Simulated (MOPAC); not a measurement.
**SnCl2 (SMILES [Cl][Sn][Cl]) at PM6-DH+ (COSMO ε = 3, solvent radius 1 angstrom, surface segments 92)**

Aim: a geometry optimisation of SnCl2. 

Program for the calculation: MOPAC 23.2.5.

4 further runs of the same task are left out: 1 that didn't finish, 3 set aside as unsound or not needed.

### Step 1. The molecule

The species is SnCl2 (3 atoms), meant as a singlet with charge 0. SMILES: `[Cl][Sn][Cl]`. The shape comes from GFN2-xTB, which is rough for such elements, and wasn't checked as a minimum. The run starts from this shape.

Bond lengths: Sn1–Cl2 2.378 Å, Sn1–Cl3 2.377 Å. Angles: Cl2–Sn1–Cl3 99.5°.

### Step 2. A structure relaxation at PM6-DH+ (COSMO ε = 3, solvent radius 1 angstrom, surface segments 92)

File mol.xyz:

```xyz
3
PM6-DH+ optimise
Sn     0.004910    -0.007160    -1.023740
Cl     1.812600    -0.019020     0.521020
Cl    -1.817510     0.026180     0.502720
```

File input.mop:

```
PM6-DH+ LBFGS SINGLET NSPA=92 GNORM=2 CYCLES=150 EPS=3 CHARGE=0 RSOLV=1.0 AUX(PRECISION=6) T=10M THREADS=1
PM6-DH+ optimise

Sn   0.000000  1    0.000000  1    0.000000  1     0   0   0
Cl   2.377849  1    0.000000  1    0.000000  1     1   0   0
Cl   2.377479  1   99.537920  1    0.000000  1     1   2   0
```

Run with:

```bash
$ obabel mol.xyz -omopin -xk "PM6-DH+ LBFGS SINGLET NSPA=92 GNORM=2 CYCLES=150 EPS=3 CHARGE=0 RSOLV=1.0 AUX(PRECISION=6) T=10M THREADS=1" -O input.mop
$ mopac input.mop
```

input.out:

```text
MOPAC v23.2.5
PM6-DH+ CALCULATION RESULTS

 *  PM6-DH+    - CORRECT DISPERSION AND HYDROGEN BOND TERMS USING PM6-DH+
 *  SINGLET    - SPIN STATE DEFINED AS A SINGLET
 *
 *
 *
 *                 CHARGE ON SYSTEM = 0
 *
 *
 *
 *  EPS=3      - USE COSMO IMPLICIT SOLVATION MODEL
 *  RSOLV=  1.000
 *  NSPA=   92
 *  LBFGS      - USE THE LBFGS GEOMETRY OPTIMIZER
 *  THREADS=1  - MULTI-THREADING NOT USED
 *  CYCLES=    - DO A MAXIMUM OF 150 STEPS
 *  GNORM      - EXIT WHEN GRADIENT NORM DROPS BELOW 2.000
 *  AUX        - OUTPUT AUXILIARY INFORMATION
PM6-DH+ LBFGS SINGLET NSPA=92 GNORM=2 CYCLES=150 EPS=3 CHARGE=0 RSOLV=1.0 AUX(PRECISION=6) T=10M THREADS=1
 PM6-DH+ optimise

  ATOM    CHEMICAL      BOND LENGTH      BOND ANGLE     TWIST ANGLE
 NUMBER    SYMBOL       (ANGSTROMS)      (DEGREES)       (DEGREES)
   (I)                     NA:I           NB:NA:I       NC:NB:NA:I       NA    NB    NC
     1      Sn          0.00000000  *    0.0000000  *    0.0000000  *     0     0     0
     2      Cl          2.37784900  *    0.0000000  *    0.0000000  *     1     0     0
     3      Cl          2.37747900  *   99.5379200  *    0.0000000  *     1     2     0

          CARTESIAN COORDINATES

    NO.       ATOM           X           Y           Z

     1        Sn          0.0000      0.0000      0.0000
     2        Cl          2.3778      0.0000      0.0000
     3        Cl         -0.3939      2.3446      0.0000

 "Third-Generation Hydrogen-Bonding Corrections for Semiempirical QM Methods and Force Fields"

           Empirical Formula: Sn Cl2  =     3 atoms

      MOLECULAR POINT GROUP   :   C2v

 SINGLET STATE CALCULATION

      RHF CALCULATION, NO. OF DOUBLY OCCUPIED LEVELS = 9

          Geometry optimization using L-BFGS

          *********************************************
          *                                           *
          *                 WARNING                   *
          *                                           *
          *********************************************

          Dispersion parameters missing for Tin

          *********************************************
          *                                           *
          *              END OF WARNING               *
          *                                           *
          *********************************************

 CYCLE:     1 TIME:   0.008 TIME LEFT: 10.00M  GRAD.:     4.026 HEAT: -50.24375
 CYCLE:     2 TIME:   0.004 TIME LEFT: 10.00M  GRAD.:     4.017 HEAT: -50.24390
 CYCLE:     3 TIME:   0.004 TIME LEFT: 10.00M  GRAD.:     1.098 HEAT: -50.29821

 -------------------------------------------------------------------------------
 PM6-DH+ LBFGS SINGLET NSPA=92 GNORM=2 CYCLES=150 EPS=3 CHARGE=0 RSOLV=1.0 AUX(PRECISION=6) T=10M THREADS=1
 PM6-DH+ optimise

     HERBERTS TEST WAS SATISFIED IN BFGS
     SCF FIELD WAS ACHIEVED

                              PM6-DH+ CALCULATION

          FINAL HEAT OF FORMATION =        -50.29822 KCAL/MOL =    -210.44775 KJ/MOL
          VAN DER WAALS AREA      =        121.19 SQUARE ANGSTROMS

          DIELECTRIC ENERGY       =         -0.26765 EV
          COSMO AREA              =        121.19 SQUARE ANGSTROMS
          COSMO VOLUME            =        111.95 CUBIC ANGSTROMS

          GRADIENT NORM           =          1.09754          =       0.63367 PER ATOM
          IONIZATION POTENTIAL    =          9.322252 EV
          HOMO LUMO ENERGIES (EV) =         -9.322 -1.495
          NO. OF FILLED LEVELS    =          9
          MOLECULAR WEIGHT        =        189.5960         POINT GROUP:  C2v

          MOLECULAR DIMENSIONS (Angstroms)

            Atom       Atom       Distance
           Cl     3   Cl     2     3.58794
           Sn     1   Cl     2     1.54703
           Sn     1   Cl     2     0.00000

          SCF CALCULATIONS        =          5

          WALL-CLOCK TIME         =      0.020 SECONDS
          COMPUTATION TIME        =      0.017 SECONDS

  ATOM    CHEMICAL      BOND LENGTH      BOND ANGLE     TWIST ANGLE
 NUMBER    SYMBOL       (ANGSTROMS)      (DEGREES)       (DEGREES)
   (I)                     NA:I           NB:NA:I       NC:NB:NA:I       NA    NB    NC
     1      Sn         -0.00000007  *   -0.0000001  *    0.0000000  *     0     0     0
     2      Cl          2.36897911  *    0.0000000  *    0.0000000  *     1     0     0
     3      Cl          2.36878804  *   98.4543905  *    0.0000000  *     1     2     0

                             CARTESIAN COORDINATES

   1   Sn       -0.000000072    -0.000000063     0.000000008
   2   Cl        2.368979036    -0.000000063     0.000000008
   3   Cl       -0.348264198     2.343046859     0.000000008

           Empirical Formula: Sn Cl2  =     3 atoms

      MOLECULAR POINT GROUP   :   C2v

                  EIGENVALUES
 -26.96186 -26.85892 -15.88485 -13.35818 -11.90324 -11.82242 -11.47528 -11.38298
  -9.32225  -1.49469  -0.16223  -0.15768  91.69156  91.90139  91.94518  92.37827
  92.47030  92.75245  92.80182  92.80294  93.28698  93.31741

              NET ATOMIC CHARGES AND DIPOLE CONTRIBUTIONS

  ATOM NO.   TYPE          CHARGE      No. of ELECS.   s-Pop       p-Pop       d-Pop
    1         Sn           0.933345        3.0667     1.88584     1.18081
    2         Cl          -0.466781        7.4668     1.99653     5.46857     0.00168
    3         Cl          -0.466564        7.4666     1.99652     5.46836     0.00168
 DIPOLE           X         Y         Z       TOTAL
 POINT-CHG.    -4.531    -5.251     0.000     6.935
 HYBRID         1.888     2.190     0.003     2.892
 SUM           -2.643    -3.060     0.003     4.044

          ATOMIC ORBITAL ELECTRON POPULATIONS

     Atom    s        px        py        pz      x^2-y^2     xz        z^2       yz        xy
    1 Sn   1.88584   0.52089   0.54660   0.11333
    2 Cl   1.99653   1.54943   1.97597   1.94318   0.00084   0.00018   0.00030   0.00000   0.00037
    3 Cl   1.99652   1.96375   1.56147   1.94313   0.00081   0.00001   0.00030   0.00017   0.00039

 *                    *
 * JOB ENDED NORMALLY *
 *                    *

 TOTAL JOB TIME:             0.02 SECONDS

 == MOPAC DONE ==
```

It took 0.06 s on 1 thread of AMD EPYC 9R14 (Zen 4), shared host.

Step by step:

| step | energy from the first frame kept (eV) |
| --- | --- |
| 0 | 0.0000 |
| 1 | 0.0000 |
| 2 | -0.0024 |

After the run. Bond lengths: Sn1–Cl2 2.369 Å, Sn1–Cl3 2.369 Å. Angles: Cl2–Sn1–Cl3 98.5°.

### Step 3. Results

Level: PM6-DH+ (COSMO ε = 3, solvent radius 1 angstrom, surface segments 92).

| quantity | value |
| --- | --- |
| dipole moment | 4.04 D |
| HOMO energy | -9.32 eV |
| LUMO energy | -1.50 eV |
| HOMO–LUMO gap | 7.83 eV |
| heat of formation | -50.3 kcal/mol |

What this shows: At the final geometry: Bond lengths: Sn1–Cl2 2.369 Å, Sn1–Cl3 2.369 Å. Angles: Cl2–Sn1–Cl3 98.5°. The optimisation took 2 steps and changed the energy by -0.002 eV.
